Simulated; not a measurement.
**Scandium, diamond: r²SCAN0 after r²SCAN**

Aim: see what exact exchange does to the levels, and what it costs. Spin polarisation is left out. The cell comes from an earlier r²SCAN relaxation. Exact exchange is dear, so the k-mesh is coarse, and r²SCAN is run on the same mesh for comparison.

Method: DFT, plane waves (500 eV) with PBE-made PAW files, scalar-relativistic; functionals as named at each step.

### 1 The structure to begin with

Symmetry: Fd-3m, No. 227, cubic system. The conventional cell has a = 6.357 Å, b = 6.357 Å, c = 6.357 Å, α = 90.00°, β = 90.00°, γ = 90.00°. Sc (site symmetry -43m) has 4 Sc at 2.75 Å as nearest neighbours.

Coordinates:

```
Sc
1.0
     0.00000    3.17853    3.17853
     3.17853    0.00000    3.17853
     3.17853    3.17853    0.00000
Sc
2
Direct
  0.12500 0.12500 0.12500
  0.87500 0.87500 0.87500
```

### 2 r²SCAN on the coarse mesh

The run with r²SCAN.

File input.yaml:

```yaml
crystal:
  lattice:
    - [0.0, 3.1785330355, 3.1785330355]
    - [3.1785330355, 0.0, 3.1785330355]
    - [3.1785330355, 3.1785330355, 0.0]
  atoms:
    - { symbol: Sc, position: [0.125, 0.125, 0.125] }
    - { symbol: Sc, position: [0.875, 0.875, 0.875] }
hamiltonian:
  xc: r2scan
  pseudopotentials:
    kind: paw
    paw:
      Sc: "pseudopotentials/Sc.paw"
basis:
  ecutwfc: 500
  fft_grid_basis: typed
kpoints:
  mp_grid: { grid: [5, 5, 5], shift: [0, 0, 0] }
magnetization:
  spin_polarized: false
scf:
  occupations: { method: fermi_dirac, width: 0.1 }
```

Started as:

```sh
$ dft run input.yaml --threads 4 --pin off --max-ram 8192MiB --backend cpu --events-out ev --progress --plain --runs-dir out
```

The program printed, cut to the lines that bear on the results:

```text
Warning: RAYON_NUM_THREADS=4 ignored (pool sized by the plan → 4); use --threads N
[...]
Pseudopotentials: kind: paw
Pseudopotential: Sc, paw, valence charge 11, recommended cutoff 500 eV (meta_gga), <dir>
Functional definition: r2SCAN
[...]
Crystal: 2 atoms, lattice volume = 64.226 Å³
Basis set: ecut = 500 eV, 1639 PW (Γ), exchange–correlation on 144×144×144 points (64 copies of the dense FFT grid, shifted against one another)
Bands: 15, of which v1, the nominal top of the filled ones, is band 11 counted from 1 (10 counted from 0)
Symmetry: 48 space group operations
Space group: Fd-3m (ITA 227), of the structure as read, at distance tolerance 4.0e-5 Å
k-points: 10 of 125
[...]
SCF iter   1: F=—  HF=-4276.807493 eV  |F-HF|=—  |Δ(HF+E_count)|=         —  Δρ=1.21e-2  dr2=1.26e-1  dr2_τ=9.38e-3  ethr=1.77e-3  ⟨swp⟩=4.0  Hψ=1405  notcnv=0
[...]
SCF iter   8: F=-4276.888042 eV  HF=-4276.888042 eV  |F-HF|=1.82e-8  |Δ(HF+E_count)|=   7.39e-7  Δρ=3.95e-6  dr2=6.59e-9  dr2_τ=3.19e-10  ethr=4.55e-10  ⟨swp⟩=3.0  Hψ=365  notcnv=0
[...]
SCF converged after 8 iterations
Free energy (F): -4276.888042 eV
[...]
E sigma→0 (E₀):  -4276.822010 eV
Entropy (-TS):   -0.132065 eV (-66.032 meV/atom)
Fermi energy:    6.425663 eV
[...]
```

Run time: 0.93 s. Hardware: 4 threads of Arm Neoverse V1, shared host; peak memory 0.44 GiB.

### 3 r²SCAN0, coarse mesh

The run with r²SCAN0.

input.yaml, as its differences from that of step 2:

```diff
@@ -9,3 +9,3 @@
 hamiltonian:
-  xc: r2scan
+  xc: r2scan0
   pseudopotentials:
```

Started as:

```sh
$ dft run input.yaml --threads 4 --pin off --max-ram 8192MiB --backend cpu --events-out ev --progress --plain --runs-dir out
```

The program printed, cut to the lines that bear on the results:

```text
Warning: RAYON_NUM_THREADS=4 ignored (pool sized by the plan → 4); use --threads N
[...]
[... 2 set-up lines as earlier in the session ...]
Functional definition: r2SCAN0
[...]
Crystal: 2 atoms, lattice volume = 64.226 Å³
Basis set: ecut = 500 eV, 1639 PW (Γ), exchange–correlation on 144×144×144 points (64 copies of the dense FFT grid, shifted against one another)
Bands: 15, of which v1, the nominal top of the filled ones, is band 11 counted from 1 (10 counted from 0)
[... 2 set-up lines as earlier in the session ...]
k-points: 10 of 125
[...]
SCF iter   1: F=—  HF=-4276.808364 eV  |F-HF|=—  |Δ(HF+E_count)|=         —  Δρ=1.19e-2  dr2=1.23e-1  dr2_τ=9.05e-3  ethr=1.77e-3  ⟨swp⟩=5.7  Hψ=649  notcnv=0
[...]
Frozen-core exchange: fock
[...]
hybrid outer 4: dexx = +4.734e-9 eV, tail = 2.92e-9 eV, Δε = 1.16e-4 eV (about 3.31e-5 eV left of the loop's levels)
hybrid SCF converged: 4 outer / 26 inner (+10 warm-up), last move |dexx| = 4.73e-9 eV, tail = 2.92e-9 eV
Stability not checked: this state was not tested for a lower state beside it, because the functional holds exact exchange (a hybrid, or Hartree-Fock), whose exchange loop this test does not read (fock_operator; see scf.lower_state_search)
Free energy (F): -4274.616205 eV
Frozen-core exchange: fock
[...]
E sigma→0 (E₀):  -4274.599310 eV
Entropy (-TS):   -0.033791 eV (-16.895 meV/atom)
Fermi energy:    6.493239 eV
[...]
--- Band table (eV; the first three rows and the last of 10) ---
  k-point 0: bands = ["-49.8549", "-49.5731", "-26.3912", "-26.3912", "-26.3912", "-25.9159", "-25.9159", "-25.9159", "0.7073", "6.0257", "6.0257", "7.6946", "7.6946"]
[...]
  guard bands above this table: 2 of the run's 15 bands. The solve was not asked for them (output.publish_guard_bands: true or output.eigenvalues: true publishes all)
```

Run time: 11 s. Hardware: 4 threads of Arm Neoverse V1, shared host; peak memory 1.4 GiB.

### 4 The functionals compared

```
functional               gap on the mesh  Fermi energy (eV)  SCF cycles  exchange loops  CPU time
    r²SCAN  none (levels filled in part)              6.426           8               -       3 s
   r²SCAN0  none (levels filled in part)              6.493          36               4      40 s
```

### 5 What came out

| quantity | value |
| --- | --- |
| r²SCAN: gap | none (levels filled in part) |
| r²SCAN0: gap | none (levels filled in part) |
| r²SCAN0: SCF cycles, exchange loops | 36, 4 |
| r²SCAN0: CPU time over that of r²SCAN | 13 |

Neither r²SCAN nor r²SCAN0 shows a clean gap on this mesh. The hybrid took 13 times as much CPU time as r²SCAN on the same settings. r²SCAN0 needed 4 outer loops of the exchange operator. The total energies in the logs cannot be compared from one functional to another.
